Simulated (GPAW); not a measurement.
Runs of GPAW 26.7.0 on GeW. Symmetry: Fm-3m, No. 225, cubic system. Conventional cell: a = 5.155 Å, b = 5.155 Å, c = 5.155 Å, α = 90.00°, β = 90.00°, γ = 90.00°. Around Ge (site symmetry m-3m) lie 6 W at 2.58 Å. W (site symmetry m-3m) is surrounded by 6 Ge at 2.58 Å. The cell was built by a generator and needn't be a form met in nature.

```tsv
level	potentials or basis	gap on the mesh (eV)	pressure (GPa)	relaxed volume (Å³/atom)
r2SCAN	GPAW PAW data sets (gpaw-data 1.2.1), pw	none	0.0	(a)
SCAN	GPAW PAW data sets (gpaw-data 1.2.1), pw	none	0.0	16.41
RPBE	the program's PAW data sets (release 1.2.1) made for this functional, pw	none	0.0	(b)
PBE	GPAW PAW data sets (gpaw-data 1.2.1), pw	none	0.0	17.17
PBEsol	PAW data sets generated in the run's folder for this functional, pw	none	0.1	16.60
```

Alike in all rows: task relaxation of cell and atoms; no spin polarisation; cell relaxed; k mesh 8 × 8 × 8; cutoff (eV) 600; smearing fermi-dirac 0.05 eV.

Problem. Estimate the missing entries.

Solution. (a) 16.85; (b) 17.46.

Caveats: the real-space grid changes only in steps as the cell moves; the PAW data sets were made with another functional, which shifts forces and pressure a little (some runs).

A k mesh can miss the band edges, and the runs leave out spin-orbit coupling on Ge, W.

A gap of «none» marks a metal or a gap under the smearing width.

Wall times with 2 atoms in the input: PBE cell relaxation, 29 s; RPBE cell relaxation, 32 s; PBEsol cell relaxation, 35 s; r2SCAN cell relaxation, 2.5 min; SCAN cell relaxation, 3.5 min. They ran on one thread of Arm Neoverse V2. Each time covers all that its run computed. The hosts were shared with other jobs, which can slow a run.
